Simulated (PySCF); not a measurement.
# C₂H₇AlO: NMR shifts at several levels of theory, part 2 of 2

PySCF 2.14.0. Atoms count from 0. The steps go on from the part before.

### 9 Nuclear shieldings: PBE0/aug-cc-pVDZ

Job settings and geometry (Å):

```
{"job": {"kind": "nmr", "xc": "PBE0", "basis": "aug-cc-pVDZ", "pop": true}, "charge": 0, "multiplicity": 1}
C     -1.584919     0.205505     0.042633
C     -0.509530    -0.520932    -0.741690
O      0.760106    -0.158751    -0.337385
Al     2.234118     0.350874     0.274191
H     -1.503198     1.294120    -0.099273
H     -2.588150    -0.111525    -0.281725
H     -1.489133    -0.008142     1.118686
H     -0.643952    -1.614179    -0.629035
H     -0.630456    -0.302893    -1.819821
H      3.223258    -0.741494     0.858092
H      2.589136     1.895280     0.230533
```

Method: GIAO PBE0/aug-cc-pVDZ NMR shielding, non-relativistic, gas phase.

The log of the run:

```text
coarse grid: 9224 points
cycle   1  E = -397.7002345227  dE =  1.866e-01  |g| = 7.209e-01  |ddm| = 6.744e+00
cycle   2  E = -397.3843622731  dE =  3.159e-01  |g| = 1.420e+00  |ddm| = 2.588e+00
cycle   3  E = -397.8029252862  dE = -4.186e-01  |g| = 1.124e-01  |ddm| = 1.672e+00
cycle   4  E = -397.8052886800  dE = -2.363e-03  |g| = 5.265e-02  |ddm| = 2.736e-01
cycle   5  E = -397.8059635734  dE = -6.749e-04  |g| = 5.450e-03  |ddm| = 1.037e-01
cycle   6  E = -397.8059710950  dE = -7.522e-06  |g| = 1.089e-03  |ddm| = 1.476e-02
final grid: 83120 points
cycle   7  E = -397.8136746660  dE = -1.308e-05  |g| = 9.098e-03  |ddm| = 1.195e-01
cycle   8  E = -397.8136588292  dE =  1.584e-05  |g| = 1.291e-02  |ddm| = 3.384e-02
cycle   9  E = -397.8136916574  dE = -3.283e-05  |g| = 1.505e-03  |ddm| = 1.765e-02
cycle  10  E = -397.8136921670  dE = -5.096e-07  |g| = 1.260e-04  |ddm| = 2.354e-03
cycle  11  E = -397.8136921711  dE = -4.060e-09  |g| = 2.145e-05  |ddm| = 3.874e-04
cycle  12  E = -397.8136921712  dE = -1.380e-10  |g| = 5.528e-06  |ddm| = 8.377e-05
converged SCF energy = -397.8136921712

GIAO shielding tensors (ppm)
atom      isotropic    diamagn.    paramagn.     s11        s22        s33       span
  0 C      172.214     210.588     -38.373    153.174    170.177    193.292     40.118
  1 C      133.652     207.396     -73.744    104.744    119.443    176.771     72.027
  2 O      235.113     381.423    -146.311    164.671    200.118    340.549    175.878
  3 Al     471.032     808.401    -337.368    405.945    461.361    545.791    139.845
  4 H       30.002      26.387       3.615     27.256     28.292     34.457      7.201
  5 H       30.234      28.086       2.148     26.856     27.460     36.386      9.530
  6 H       30.233      26.309       3.924     27.506     28.525     34.667      7.160
  7 H       27.151      28.719      -1.568     22.320     27.403     31.729      9.409
  8 H       27.219      28.660      -1.441     22.447     27.340     31.871      9.424
  9 H       26.453      27.258      -0.805     23.065     24.358     31.937      8.872
 10 H       26.411      27.108      -0.696     22.941     24.562     31.731      8.789
```

Run time: 17 s. Hardware: 1 thread of Arm Neoverse N1, shared host; peak memory 0.72 GiB.

Key values: δ C1 61.5, C0 22.9, O2 100.8, Al3 70.0, H9 4.96, H7 4.21 ppm (means over like atoms).

### 10 Nuclear shieldings: PBE0/IGLO-III

Settings changed since step 9:

```diff
@@ -1,2 +1,2 @@
-{"job": {"kind": "nmr", "xc": "PBE0", "basis": "aug-cc-pVDZ", "pop": true}, "charge": 0, "multiplicity": 1}
+{"job": {"kind": "nmr", "xc": "PBE0", "basis": "IGLO-III", "pop": true}, "charge": 0, "multiplicity": 1}
 C     -1.584919     0.205505     0.042633
```

Level: GIAO PBE0/IGLO-III NMR shielding, non-relativistic, gas phase.

The log of the run:

```text
coarse grid: 9224 points
cycle   1  E = -397.7603211510  dE =  1.428e-01  |g| = 7.750e-01  |ddm| = 2.167e+00
cycle   2  E = -397.4346744350  dE =  3.256e-01  |g| = 1.489e+00  |ddm| = 1.437e+00
cycle   3  E = -397.8676229680  dE = -4.329e-01  |g| = 1.299e-01  |ddm| = 1.130e+00
cycle   4  E = -397.8705277636  dE = -2.905e-03  |g| = 5.800e-02  |ddm| = 8.801e-02
cycle   5  E = -397.8712788319  dE = -7.511e-04  |g| = 8.156e-03  |ddm| = 2.981e-02
cycle   6  E = -397.8712919334  dE = -1.310e-05  |g| = 1.313e-03  |ddm| = 4.857e-03
cycle   7  E = -397.8712921944  dE = -2.610e-07  |g| = 6.302e-04  |ddm| = 1.051e-03
final grid: 83120 points
cycle   8  E = -397.8752813885  dE = -5.961e-05  |g| = 8.108e-03  |ddm| = 3.708e-02
cycle   9  E = -397.8752685112  dE =  1.288e-05  |g| = 1.170e-02  |ddm| = 8.145e-03
cycle  10  E = -397.8752922066  dE = -2.370e-05  |g| = 1.374e-03  |ddm| = 5.197e-03
cycle  11  E = -397.8752925469  dE = -3.403e-07  |g| = 3.532e-04  |ddm| = 9.237e-04
cycle  12  E = -397.8752925764  dE = -2.947e-08  |g| = 4.134e-05  |ddm| = 1.977e-04
cycle  13  E = -397.8752925767  dE = -2.983e-10  |g| = 6.642e-06  |ddm| = 2.422e-05
converged SCF energy = -397.8752925767

GIAO shielding tensors (ppm)
atom      isotropic    diamagn.    paramagn.     s11        s22        s33       span
  0 C      160.112     248.295     -88.182    139.172    158.131    183.033     43.861
  1 C      120.032     248.748    -128.716     90.566    105.513    164.016     73.450
  2 O      228.203     379.410    -151.206    156.872    201.108    326.631    169.760
  3 Al     411.548     800.022    -388.474    347.780    391.277    495.587    147.807
  4 H       30.024      29.768       0.256     27.173     28.357     34.542      7.369
  5 H       30.309      28.184       2.125     26.883     27.529     36.516      9.633
  6 H       30.248      30.133       0.115     27.421     28.554     34.769      7.349
  7 H       27.181      29.527      -2.346     22.340     27.441     31.761      9.420
  8 H       27.240      29.173      -1.933     22.428     27.392     31.899      9.471
  9 H       26.707      28.611      -1.904     23.356     24.773     31.990      8.635
 10 H       26.667      28.645      -1.978     23.229     24.981     31.790      8.561
```

Wall time 25 s (1 thread of Arm Neoverse N1, shared host); peak memory 0.96 GiB.

In short: δ C1 63.7, C0 23.7, O2 99.0, Al3 73.3, H9 4.69, H7 4.16 ppm (means over like atoms).

### 11 Shielding tensors: PBE0/pcSseg-0

Settings changed since step 10:

```diff
@@ -1,2 +1,2 @@
-{"job": {"kind": "nmr", "xc": "PBE0", "basis": "IGLO-III", "pop": true}, "charge": 0, "multiplicity": 1}
+{"job": {"kind": "nmr", "xc": "PBE0", "basis": "pcSseg-0", "pop": true}, "charge": 0, "multiplicity": 1}
 C     -1.584919     0.205505     0.042633
```

Level: GIAO PBE0/pcSseg-0 NMR shielding, non-relativistic, gas phase.

The log of the run:

```text
coarse grid: 9224 points
cycle   1  E = -397.0803862983  dE =  1.142e-01  |g| = 6.831e-01  |ddm| = 2.997e+00
cycle   2  E = -396.7996499034  dE =  2.807e-01  |g| = 1.341e+00  |ddm| = 2.068e+00
cycle   3  E = -397.1675512096  dE = -3.679e-01  |g| = 1.017e-01  |ddm| = 1.592e+00
cycle   4  E = -397.1696613510  dE = -2.110e-03  |g| = 4.830e-02  |ddm| = 1.762e-01
cycle   5  E = -397.1702249881  dE = -5.636e-04  |g| = 4.578e-03  |ddm| = 4.471e-02
cycle   6  E = -397.1702312971  dE = -6.309e-06  |g| = 8.024e-04  |ddm| = 7.363e-03
final grid: 83120 points
cycle   7  E = -397.1756741894  dE = -1.040e-05  |g| = 5.439e-03  |ddm| = 1.392e-02
cycle   8  E = -397.1756698720  dE =  4.317e-06  |g| = 7.344e-03  |ddm| = 1.054e-02
cycle   9  E = -397.1756802750  dE = -1.040e-05  |g| = 9.275e-04  |ddm| = 6.527e-03
cycle  10  E = -397.1756804618  dE = -1.868e-07  |g| = 4.227e-05  |ddm| = 1.054e-03
cycle  11  E = -397.1756804623  dE = -5.090e-10  |g| = 9.355e-06  |ddm| = 7.521e-05
converged SCF energy = -397.1756804623

GIAO shielding tensors (ppm)
atom      isotropic    diamagn.    paramagn.     s11        s22        s33       span
  0 C      167.605     248.352     -80.747    144.777    166.513    191.526     46.750
  1 C      129.564     237.624    -108.060     97.727    116.477    174.487     76.760
  2 O      224.355     406.697    -182.342    123.659    164.386    385.018    261.359
  3 Al     388.831     793.209    -404.377    309.804    391.909    464.781    154.977
  4 H       30.946      29.029       1.917     27.701     29.453     35.683      7.982
  5 H       31.607      29.306       2.301     27.798     28.816     38.206     10.408
  6 H       31.262      29.101       2.160     28.064     29.758     35.962      7.898
  7 H       28.135      28.184      -0.049     22.819     28.211     33.375     10.556
  8 H       28.236      28.222       0.014     22.913     28.191     33.605     10.692
  9 H       27.204      28.848      -1.645     24.168     24.944     32.498      8.330
 10 H       27.173      28.887      -1.714     24.064     25.151     32.305      8.241
```

Wall time 5.1 s (1 thread of Arm Neoverse N1, shared host); peak memory 0.48 GiB.

In short: δ C1 64.0, C0 25.9, O2 113.5, Al3 87.1, H9 5.64, H7 4.65 ppm (means over like atoms).

### 12 Side by side: NMR shifts

Shifts (ppm), means over like atoms, with basis size and wall time:

```csv
run,C1,C0,H9,H7,H4,O2,Al3,functions,time
PBE0/6-31G*,60.6,22.7,5.12,4.23,1.17,89.9,78.7,74,7.3 s
"PBE0/6-311+G(2d,p)",61.5,22.7,4.86,4.16,1.18,95.5,81.8,158,17 s
PBE0/def2-SVP,59.2,22.0,4.52,4.16,1.14,104.3,75.5,95,8.4 s
PBE0/def2-TZVP,62.6,23.4,4.83,4.15,1.17,102.4,80.5,172,19 s
PBE0/cc-pVDZ,60.8,23.9,4.72,4.30,1.18,113.7,75.7,95,9.1 s
PBE0/cc-pVTZ,62.0,23.2,4.65,4.17,1.18,103.0,79.6,222,28 s
PBE0/aug-cc-pVDZ,61.5,22.9,4.96,4.21,1.24,100.8,70.0,159,17 s
PBE0/IGLO-III,63.7,23.7,4.69,4.16,1.18,99.0,73.3,219,25 s
PBE0/pcSseg-0,64.0,25.9,5.64,4.65,1.56,113.5,87.1,54,5.1 s
```

### 13 What came out

The summary covers parts 1 to 2.

| quantity | value |
| --- | --- |
| point group | C1 |
| rotational constants (main isotopes) | 19.73, 2.67, 2.49 GHz |
| 13C shifts against TMS (PBE0/6-31G*) | 60.6, 22.7 ppm |
| 1H shifts against TMS (PBE0/6-31G*, means over atoms taken as alike) | 5.12, 4.23, 1.17 ppm |
| 17O shifts against H2O (PBE0/6-31G*) | 89.9 ppm |
| 27Al shifts against AlH4- (PBE0/6-31G*) | 78.7 ppm |
| range of the shift of O2 | 89.9 to 113.7 ppm |

**Reading.** Single values in the summary come from the first sound run of each kind (PBE0/6-31G*), which need not be the best level. The start of the PBE0/def2-SVP relaxation was shaken at random by about 0.01 Å, so part of the energy gained, and of the first lengths quoted, undoes that. The optimisation took 4 steps and gained 0.128 eV; among the close pairs (by a distance rule), Al3–H10 changed most, from 1.517 to 1.585 Å. At PBE0/6-31G*: The widest tensor belongs to O2: span 180 ppm, with a paramagnetic part of -157 ppm. In ppm, O2 moves most: its shift spreads over 23.8 ppm, from 89.9 (PBE0/6-31G*) to 113.7 (PBE0/cc-pVDZ). Most of that comes from the computed reference, not from the atom's own shielding.
